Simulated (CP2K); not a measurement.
# C2H4NOSi (SMILES C[SiH]N=C=O) at UBLYP-D3(BJ)/DZVP-MOLOPT-SR-GTH (core potential)

Aim: the vertical ionisation energy of C2H4NOSi at UBLYP-D3(BJ)/DZVP-MOLOPT-SR-GTH (core potential), from 2 runs. 

Program for the calculation: CP2K 2026.2.

1 further run of the same task is left out (set aside as unsound or not needed).

## (1) The system as given

The species is C2H4NOSi (9 atoms), meant as a doublet with charge 0. As SMILES, `C[SiH]N=C=O`. The shape is that of a PBE0-D4/def2-TZVP optimisation. This is one conformer, not always the lowest.

Bond lengths: C1–Si2 1.865 Å, Si2–N3 1.715 Å, N3–C4 1.195 Å, C4–O5 1.166 Å, C1–H6 1.094 Å, C1–H7 1.091 Å, C1–H8 1.092 Å, Si2–H9 1.490 Å. Some angles: C1–Si2–N3 109.4°, Si2–N3–C4 161.1°, N3–C4–O5 178.3°, C1–Si2–H9 111.9°, N3–Si2–H9 107.3°, Si2–C1–H6 110.2°, Si2–C1–H7 111.1°, Si2–C1–H8 110.1°, H6–C1–H7 108.5°, H6–C1–H8 108.5°.

## (2) A single-point energy at UBLYP-D3(BJ)/DZVP-MOLOPT-SR-GTH (core potential)

File qs.inp:

```
&FORCE_EVAL
 METHOD QUICKSTEP
 &DFT
  BASIS_SET_FILE_NAME BASIS_MOLOPT
  POTENTIAL_FILE_NAME GTH_POTENTIALS
  MULTIPLICITY 2
  LSD T
  &QS
   METHOD GPW
   EPS_DEFAULT 1.0E-10
  &END QS
  ! plane-wave cutoff in Ry
  &MGRID
   CUTOFF 400
   REL_CUTOFF 50
   NGRIDS 4
  &END MGRID
  &POISSON
   PERIODIC NONE
   POISSON_SOLVER MULTIPOLE
  &END POISSON
  &SCF
   SCF_GUESS ATOMIC
   EPS_SCF 1.0E-05
   MAX_SCF 40
   &OT
    MINIMIZER DIIS
    PRECONDITIONER FULL_ALL
   &END OT
   &OUTER_SCF
    EPS_SCF 1.0E-05
    MAX_SCF 2
   &END OUTER_SCF
  &END SCF
  ! functional
  &XC
   &XC_FUNCTIONAL BLYP
   &END XC_FUNCTIONAL
   &VDW_POTENTIAL
    POTENTIAL_TYPE PAIR_POTENTIAL
    &PAIR_POTENTIAL
     TYPE DFTD3(BJ)
     PARAMETER_FILE_NAME dftd3.dat
     REFERENCE_FUNCTIONAL BLYP
     R_CUTOFF 15
    &END PAIR_POTENTIAL
   &END VDW_POTENTIAL
  &END XC
  ! extra output
  &PRINT
   &MOMENTS
    PERIODIC F
    REFERENCE COM
    MAX_MOMENT 1
   &END MOMENTS
   &MO_CUBES
    NLUMO 2
    NHOMO -1
    WRITE_CUBE F
   &END MO_CUBES
   &HIRSHFELD OFF
   &END HIRSHFELD
  &END PRINT
 &END DFT
 &SUBSYS
  &CELL
   ABC 9.3 12.1 10.7
   PERIODIC NONE
  &END CELL
  &COORD
   UNIT bohr
   C     -0.4361488     1.7697285     2.3305992
   Si    -0.0360938     1.3555005    -1.1468748
   N      0.2777897    -1.7975075    -1.8266093
   C     -0.0523454    -3.8215931    -2.7697716
   O     -0.3290013    -5.8224352    -3.6488722
   H      1.1810788     0.9648942     3.3361225
   H     -2.1506973     0.8363928     2.9963497
   H     -0.5635163     3.7768066     2.7956608
   H      2.2761751     2.6507188    -2.0985409
  &END COORD
  &TOPOLOGY
   &CENTER_COORDINATES
   &END CENTER_COORDINATES
  &END TOPOLOGY
  &KIND C
   BASIS_SET DZVP-MOLOPT-SR-GTH-q4
   POTENTIAL GTH-BLYP-q4
  &END KIND
  &KIND Si
   BASIS_SET DZVP-MOLOPT-SR-GTH-q4
   POTENTIAL GTH-BLYP-q4
  &END KIND
  &KIND N
   BASIS_SET DZVP-MOLOPT-SR-GTH-q5
   POTENTIAL GTH-BLYP-q5
  &END KIND
  &KIND O
   BASIS_SET DZVP-MOLOPT-SR-GTH-q6
   POTENTIAL GTH-BLYP-q6
  &END KIND
  &KIND H
   BASIS_SET DZVP-MOLOPT-SR-GTH-q1
   POTENTIAL GTH-BLYP-q1
  &END KIND
 &END SUBSYS
&END FORCE_EVAL
&GLOBAL
 PROJECT qs
 RUN_TYPE ENERGY
 PRINT_LEVEL MEDIUM
&END GLOBAL
```

Command:

```console
OMP_NUM_THREADS=1 cp2k.psmp -i qs.inp -o qs.out
```

What it wrote:

```text
CP2K| version string:                                       CP2K version 2026.2
[...]
 GLOBAL| Method name                                                        CP2K
[...]
 GLOBAL| Run type                                                         ENERGY
[...]
 DFT| Spin unrestricted (spin-polarized) Kohn-Sham calculation               UKS
 DFT| Multiplicity                                                             2
[...]
 DFT| Charge                                                                   0
[...]
 FUNCTIONAL| BECKE88:
 FUNCTIONAL| LYP:
[...]
 QS| Method:                                                                 GPW
[...]
 QS| Density cutoff [a.u.]:                                                200.0
[...]
 QS| Relative density cutoff [a.u.]:                                        25.0
[...]
                             - Atoms:                                          9
[...]
                             - Spherical basis functions:                     85
[...]
 Number of electrons:                                                         14
[...]
     1 OT DIIS     0.15E+00    2.1     0.09337018       -41.2632849808 -4.13E+01
[...]
    35 OT DIIS     0.15E+00    2.3     0.00000724       -43.5391970262 -5.65E-08
  *** SCF run converged in    35 steps ***
[...]
  Overlap energy of the core charge distribution:               0.00000490733178
  Self energy of the core charge distribution:               -109.25293906220401
  Core Hamiltonian energy:                                     31.95376365295922
  Hartree energy:                                              45.81123645131186
  Exchange-correlation energy:                                -12.03628425671292
  Dispersion energy:                                           -0.01497871886833
  Total energy:                                               -43.53919702618240
[...]
                     Mulliken Population Analysis
 #  Atom  Element  Kind  Atomic population (alpha,beta) Net charge  Spin moment
       1     C        1         2.197231     2.154435    -0.351666     0.042796
       2     Si       2         2.276322     1.458263     0.265415     0.818059
       3     N        3         2.736439     2.740486    -0.476925    -0.004047
       4     C        1         1.798074     1.753355     0.448571     0.044720
       5     O        4         3.090225     3.050914    -0.141139     0.039312
       6     H        5         0.471212     0.451497     0.077292     0.019715
       7     H        5         0.463192     0.464061     0.072747    -0.000869
       8     H        5         0.463118     0.465696     0.071186    -0.002579
       9     H        5         0.504187     0.461294     0.034519     0.042893
 # Total charge and spin       14.000000    13.000000     0.000000     1.000000
[...]
  Dipole moment [Debye]
    X= -0.1488722E+00 Y=  0.2131829E+01 Z=  0.1417916E+01  Total=      2.5646331
[...]
 HOMO - LUMO gap [eV] :    4.025721
 ENERGY| Total FORCE_EVAL ( QS ) energy [hartree]            -43.539197026182400
[...]
```

It took 85 s on 1 thread of Arm Neoverse V2, shared host; peak memory 1.3 GiB.

## (3) The singlet cation

File calc.inp:

```
&GLOBAL
   PROJECT_NAME calc
   RUN_TYPE ENERGY
   PRINT_LEVEL MEDIUM
&END

&FORCE_EVAL
   METHOD QS
   &DFT
      BASIS_SET_FILE_NAME BASIS_MOLOPT
      POTENTIAL_FILE_NAME GTH_POTENTIALS
      CHARGE 1
      &QS
         METHOD GPW
         EPS_DEFAULT 1.0E-10
      &END
      &MGRID
         CUTOFF 400
         REL_CUTOFF 50
         NGRIDS 4
      &END
      &POISSON
         PERIODIC NONE
         POISSON_SOLVER MULTIPOLE
      &END
      &SCF
         SCF_GUESS ATOMIC
         EPS_SCF 1.0E-06
         MAX_SCF 50
         &OT
            MINIMIZER DIIS
            PRECONDITIONER FULL_SINGLE_INVERSE
         &END
         &OUTER_SCF
            EPS_SCF 1.0E-06
            MAX_SCF 5
         &END
      &END
      &XC
         &XC_FUNCTIONAL BLYP
         &END
         &VDW_POTENTIAL
            POTENTIAL_TYPE PAIR_POTENTIAL
            &PAIR_POTENTIAL
               TYPE DFTD3(BJ)
               PARAMETER_FILE_NAME dftd3.dat
               REFERENCE_FUNCTIONAL BLYP
               R_CUTOFF 15
            &END
         &END
      &END
      &PRINT
         &MOMENTS
            PERIODIC F
            REFERENCE COM
            MAX_MOMENT 1
         &END
         &MO_CUBES
            NLUMO 5
            NHOMO -1
            WRITE_CUBE F
         &END
         &HIRSHFELD OFF
         &END
      &END
   &END
   &SUBSYS
      &CELL
         ABC 9.3 12.1 10.7
         PERIODIC NONE
      &END
      &COORD
         SCALED T
         C    0.47161290   0.62212810   0.62299533
         Si   0.49437634   0.60401240   0.45101402
         N    0.51223656   0.46611983   0.41739720
         C    0.49345161   0.37759917   0.37075234
         O    0.47770968   0.29009504   0.32727570
         H    0.56363441   0.58692975   0.67272430
         H    0.37405376   0.58130992   0.65592056
         H    0.46436559   0.70990496   0.64599533
         H    0.62594624   0.66065702   0.40394860
      &END
      &KIND C
         BASIS_SET DZVP-MOLOPT-SR-GTH-q4
         POTENTIAL GTH-BLYP-q4
      &END
      &KIND Si
         BASIS_SET DZVP-MOLOPT-SR-GTH-q4
         POTENTIAL GTH-BLYP-q4
      &END
      &KIND N
         BASIS_SET DZVP-MOLOPT-SR-GTH-q5
         POTENTIAL GTH-BLYP-q5
      &END
      &KIND O
         BASIS_SET DZVP-MOLOPT-SR-GTH-q6
         POTENTIAL GTH-BLYP-q6
      &END
      &KIND H
         BASIS_SET DZVP-MOLOPT-SR-GTH-q1
         POTENTIAL GTH-BLYP-q1
      &END
   &END
&END
```

Command:

```console
OMP_NUM_THREADS=1 cp2k.psmp -i calc.inp -o calc.out
```

What it wrote (excerpt; [...] marks lines left out):

```text
CP2K| version string:                                       CP2K version 2026.2
[...]
 GLOBAL| Method name                                                        CP2K
[...]
 GLOBAL| Run type                                                         ENERGY
[...]
 DFT| Spin restricted Kohn-Sham (RKS) calculation                            RKS
 DFT| Multiplicity                                                             1
[...]
 DFT| Charge                                                                   1
[...]
 FUNCTIONAL| BECKE88:
 FUNCTIONAL| LYP:
[...]
 QS| Method:                                                                 GPW
[...]
 QS| Density cutoff [a.u.]:                                                200.0
[...]
 QS| Relative density cutoff [a.u.]:                                        25.0
[...]
                             - Atoms:                                          9
[...]
                             - Spherical basis functions:                     85
[...]
 Number of electrons:                                                         26
[...]
     1 OT DIIS     0.80E-01    1.1     0.17131355       -40.9712847234 -4.10E+01
[...]
    42 OT DIIS     0.80E-01    1.2     0.00000094       -43.2543361735 -2.26E-10
  *** SCF run converged in    42 steps ***
[...]
  Overlap energy of the core charge distribution:               0.00000490733094
  Self energy of the core charge distribution:               -109.25293906220401
  Core Hamiltonian energy:                                     31.47657669530329
  Hartree energy:                                              46.22996976895534
  Exchange-correlation energy:                                -11.69296976417818
  Dispersion energy:                                           -0.01497871868825
  Total energy:                                               -43.25433617348087
[...]
                     Mulliken Population Analysis
 #  Atom  Element  Kind  Atomic population                           Net charge
       1     C        1          4.253465                             -0.253465
       2     Si       2          3.326843                              0.673157
       3     N        3          5.352644                             -0.352644
[...]
  Dipole moment [Debye]
    X= -0.5879054E+00 Y=  0.5365090E+01 Z=  0.1643026E+01  Total=      5.6417511
[...]
 HOMO - LUMO gap [eV] :    2.222696
 ENERGY| Total FORCE_EVAL ( QS ) energy [hartree]            -43.254336173480873
[...]
```

Wall time 50 s (1 thread of Arm Neoverse V2, shared host); peak memory 0.99 GiB.

## (4) What came out

Level: UBLYP-D3(BJ)/DZVP-MOLOPT-SR-GTH (core potential).

```
                                            quantity          value
                      doublet C2H4NOSi: total energy   -43.53920 Eh
                     doublet C2H4NOSi: dipole moment         2.56 D
doublet C2H4NOSi: HOMO energy (highest over α and β)       -4.65 eV
 doublet C2H4NOSi: LUMO energy (lowest over α and β)       -2.94 eV
                 doublet C2H4NOSi: dispersion energy  -39.33 kJ/mol
                              doublet C2H4NOSi: ⟨S²⟩          0.752
                        singlet cation: total energy   -43.25434 Eh
                         singlet cation: HOMO energy      -12.83 eV
                         singlet cation: LUMO energy      -10.61 eV
                       singlet cation: HOMO–LUMO gap        2.22 eV
                   singlet cation: dispersion energy  -39.33 kJ/mol
  vertical ionisation energy (to the singlet cation)       7.751 eV
```

What this shows: The vertical ionisation energy comes to 7.75 eV (179 kcal/mol). Only the singlet of the ionised species was computed; a triplet could lie lower.
